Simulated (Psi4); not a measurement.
**C2H5AlBN (SMILES B[C]1=C[NH][AlH]1): a chain of runs**

We compute a series of 15 runs (BP86/def2-SVP, UBP86/def2-SVP) of C2H5AlBN and its partners. 

The results are computed with Psi4 1.11.

## Step 1: The molecule

The species is C2H5AlBN (10 atoms), meant as a singlet with charge 0. As SMILES, `B[C]1=C[NH][AlH]1`. The shape is that of a PBE0-D4/def2-TZVP optimisation.

Bond lengths: B1–C2 1.492 Å, C2–C3 1.391 Å, C3–N4 1.360 Å, C2–Al5 1.916 Å, N4–Al5 1.853 Å, B1–H6 1.207 Å, B1–H7 1.201 Å, C3–H8 1.094 Å, N4–H9 1.004 Å, Al5–H10 1.581 Å. Some angles: B1–C2–C3 124.0°, B1–C2–Al5 153.2°, C3–C2–Al5 82.9°, C2–C3–N4 115.0°, C3–N4–Al5 86.1°, C2–Al5–N4 76.0°, C2–B1–H6 119.4°, C2–B1–H7 122.5°, C2–C3–H8 124.7°, N4–C3–H8 120.3°.

## Step 2: The energy at BP86/def2-SVP (density fitting) (run 1)

calc.dat

```
memory 1600 MB

molecule {
  0 1
  B
  C 1 1.491719
  C 2 1.390772 1 123.9512
  N 3 1.360248 2 115.04682 1 -179.99962
  Al 4 1.853401 3 86.10245 2 0.00475
  H 1 1.206602 2 119.4021 3 -0.00254
  H 1 1.20085 6 118.06147 2 -179.99893
  H 3 1.094257 4 120.29293 5 179.9984
  H 4 1.004134 3 120.54065 8 -0.00773
  H 5 1.580602 4 129.58306 9 0.00379
  units angstrom
  symmetry c1
}


energy('bp86/def2-SVP')
print_variables()
```

Launch:

```
$ psi4 -i calc.dat -o calc.out -n 1
```

calc.out, cut to the lines that bear on the results:

```text
[...]
  Running in c1 symmetry.
[...]
  Nuclear repulsion =  179.735604340088628
[...]
  Multiplicity = 1
[...]
  Nalpha       = 21
  Nbeta        = 21
[...]
    Number of basis functions: 99
[...]
   @DF-RKS iter   1:  -400.41757044077070    1.51084e-01   1.02691e-02 ADIIS/DIIS
[...]
   @DF-RKS iter  11:  -401.03704532890720   -1.36438e-08   2.43443e-07 DIIS
[...]
    Orbital Energies [Eh]
    ---------------------
    Doubly Occupied:
       1A    -55.439996     2A    -14.023365     3A     -9.976933
       4A     -9.864115     5A     -6.481358     6A     -3.957614
       7A     -2.568372     8A     -2.562509     9A     -2.558567
      10A     -0.843130    11A     -0.648276    12A     -0.506552
      13A     -0.499723    14A     -0.398584    15A     -0.359907
      16A     -0.343545    17A     -0.329235    18A     -0.291097
      19A     -0.268701    20A     -0.221282    21A     -0.197100
[...]
  @DF-RKS Final Energy:  -401.03704532890720
   => Energetics <=
    Nuclear Repulsion Energy =            179.7356043400886279
    One-Electron Energy =                -906.5914635892695514
    Two-Electron Energy =                 368.1608893628795158
    DFT Exchange-Correlation Energy =     -42.3420754426058465
    Empirical Dispersion Energy =           0.0000000000000000
    VV10 Nonlocal Energy =                  0.0000000000000000
    Total Energy =                       -401.0370453289071975
[...]
 Multipole Moments:
 ------------------------------------------------------------------------------------
     Multipole            Electronic (a.u.)      Nuclear  (a.u.)        Total (a.u.)
 ------------------------------------------------------------------------------------
 L = 1.  Multiply by 2.5417464519 to convert [e a0] to [Debye]
 Dipole X            :          0.0000023           -0.0000238           -0.0000214
 Dipole Y            :          1.9088231           -2.3066269           -0.3978037
 Dipole Z            :          2.7609926           -1.1126620            1.6483306
 Magnitude           :                                                    1.6956537
[...]
```

Wall time 9 s (1 thread of AMD EPYC 7R43 (Zen 3), shared host); peak memory 0.74 GiB.

## Step 3: The distorted shape: a single-point energy at BP86/def2-SVP (density fitting) (run 2)

calc.inp

```
memory 1600 MB

molecule geom {
  B
  C 1 1.491719
  C 2 1.390772 1 123.9512
  N 3 1.360248 2 115.04682 1 -179.99962
  Al 4 1.853401 3 86.10245 2 0.00475
  H 1 1.0256 2 119.40207 3 -0.00255
  H 1 1.20085 6 118.0615 2 -179.99894
  H 3 1.094257 4 120.29293 5 179.9984
  H 4 1.004134 3 120.54065 8 -0.00773
  H 5 1.580602 4 129.58306 9 0.00379
  symmetry c1
}


energy('bp86/def2-SVP')
```

Launch:

```
$ psi4 calc.inp calc.out -n 1
```

calc.out, cut to the lines that bear on the results:

```text
[...]
  Running in c1 symmetry.
[...]
  Nuclear repulsion =  180.349429606389862
[...]
  Multiplicity = 1
[...]
  Nalpha       = 21
  Nbeta        = 21
[...]
    Number of basis functions: 99
[...]
   @DF-RKS iter   1:  -400.39603898540889    1.76528e-01   1.01948e-02 DIIS/ADIIS
[...]
   @DF-RKS iter  11:  -401.01503873324293   -3.59870e-08   2.57296e-07 DIIS
[...]
    Orbital Energies [Eh]
    ---------------------
    Doubly Occupied:
       1A    -55.437560     2A    -14.021662     3A     -9.975244
       4A     -9.861898     5A     -6.464738     6A     -3.955287
       7A     -2.566046     8A     -2.560196     9A     -2.556208
      10A     -0.841461    11A     -0.646607    12A     -0.505543
      13A     -0.499065    14A     -0.404458    15A     -0.358889
      16A     -0.341934    17A     -0.333386    18A     -0.296375
      19A     -0.266382    20A     -0.222310    21A     -0.195146
[...]
  @DF-RKS Final Energy:  -401.01503873324293
   => Energetics <=
    Nuclear Repulsion Energy =            180.3494296063898616
    One-Electron Energy =                -907.7958468217823338
    Two-Electron Energy =                 368.8287879221341541
    DFT Exchange-Correlation Energy =     -42.3974094399846351
    Empirical Dispersion Energy =           0.0000000000000000
    VV10 Nonlocal Energy =                  0.0000000000000000
    Total Energy =                       -401.0150387332429318
[...]
 Multipole Moments:
 ------------------------------------------------------------------------------------
     Multipole            Electronic (a.u.)      Nuclear  (a.u.)        Total (a.u.)
 ------------------------------------------------------------------------------------
 L = 1.  Multiply by 2.5417464519 to convert [e a0] to [Debye]
 Dipole X            :          0.0000144           -0.0000299           -0.0000155
 Dipole Y            :          1.6810070           -2.1642972           -0.4832902
 Dipole Z            :          2.5945497           -1.0324559            1.5620938
 Magnitude           :                                                    1.6351472
[...]
```

Wall time 8.7 s (1 thread of AMD EPYC 7R43 (Zen 3), shared host); peak memory 0.74 GiB.

Runs 3 to 11 aren't shown in full; the table further down has their settings and results.

## Step 4: The distorted shape: the energy at UBP86/def2-SVP (density fitting) (run 12)

input.inp

```
memory 1.6 GB

molecule molecule1 {
  B
  C 1 R2
  C 2 R3 1 A3
  N 3 R4 2 A4 1 D4
  Al 4 R5 3 A5 2 D5
  H 1 R6 2 A6 3 D6
  H 1 R7 2 A7 3 D7
  H 3 R8 4 A8 5 D8
  H 4 R9 3 A9 8 D9
  H 5 R10 4 A10 9 D10

  R2 = 1.491719
  R3 = 1.390772
  A3 = 123.9512
  R4 = 1.360248
  A4 = 115.04682
  D4 = -179.99962
  R5 = 1.853401
  A5 = 86.10245
  D5 = 0.00475
  R6 = 3.6198
  A6 = 119.4021
  D6 = -0.00253
  R7 = 1.20085
  A7 = 122.53643
  D7 = 179.99634
  R8 = 1.094257
  A8 = 120.29293
  D8 = 179.9984
  R9 = 1.004134
  A9 = 120.54065
  D9 = -0.00773
  R10 = 1.580602
  A10 = 129.58306
  D10 = 0.00379
  symmetry c1
}

set {
  basis     def2-SVP
  reference uks
  guess_mix true
}

set reference uhf
set stability_analysis follow
set max_attempts 5
energy('scf')
set reference uks
set stability_analysis none
set guess read
set guess_mix false

energy_value = energy('bp86')
```

Launch:

```
$ psi4 -n 1 input.inp input.out
```

input.out, cut to the lines that bear on the results:

```text
[...]
  Running in c1 symmetry.
[...]
  Nuclear repulsion =  176.180754663036510
[...]
  Multiplicity = 1
[...]
  Nalpha       = 21
  Nbeta        = 21
[...]
    Number of basis functions: 99
[...]
   @DF-UHF iter   1:  -399.09999233496330   -7.98947e-01   4.84862e-03 DIIS/ADIIS
[...]
   @DF-UKS iter   9:  -400.87534906399731   -4.25361e-08   9.02074e-07 DIIS
[...]
   @S^2 Observed:                8.155245539E-01
[...]
    Orbital Energies [Eh]
    ---------------------
    Alpha Occupied:
       1A    -55.456086     2A    -14.036844     3A     -9.991338
       4A     -9.883505     5A     -6.523070     6A     -3.973131
       7A     -2.583769     8A     -2.577895     9A     -2.574336
      10A     -0.856813    11A     -0.663319    12A     -0.517847
      13A     -0.511731    14A     -0.403759    15A     -0.370034
      16A     -0.357204    17A     -0.331478    18A     -0.293116
      19A     -0.267218    20A     -0.220182    21A     -0.211648
    Alpha Virtual:
      22A     -0.101813    23A     -0.069164    24A     -0.059715
      25A     -0.021481    26A     -0.013748    27A      0.039184
[...]
  @DF-UKS Final Energy:  -400.87534906399731
   => Energetics <=
    Nuclear Repulsion Energy =            176.1807546630365096
    One-Electron Energy =                -898.7506648266773936
    Two-Electron Energy =                 363.9122883186984154
    DFT Exchange-Correlation Energy =     -42.2177272190548081
    Empirical Dispersion Energy =           0.0000000000000000
    VV10 Nonlocal Energy =                  0.0000000000000000
    Total Energy =                       -400.8753490639973052
[...]
 Multipole Moments:
 ------------------------------------------------------------------------------------
     Multipole            Electronic (a.u.)      Nuclear  (a.u.)        Total (a.u.)
 ------------------------------------------------------------------------------------
 L = 1.  Multiply by 2.5417464519 to convert [e a0] to [Debye]
 Dipole X            :         -0.0001366            0.0000599           -0.0000767
 Dipole Y            :          4.5397124           -4.2042314            0.3354811
 Dipole Z            :          4.4892744           -2.1819988            2.3072756
 Magnitude           :                                                    2.3315377
[...]
```

Run time: 16 s. Hardware: 1 thread of AMD EPYC 7R43 (Zen 3), shared host; peak memory 0.73 GiB.

Runs 13 to 14 aren't shown in full; the table further down has their settings and results.

(Part 1 of 2 ends here.)
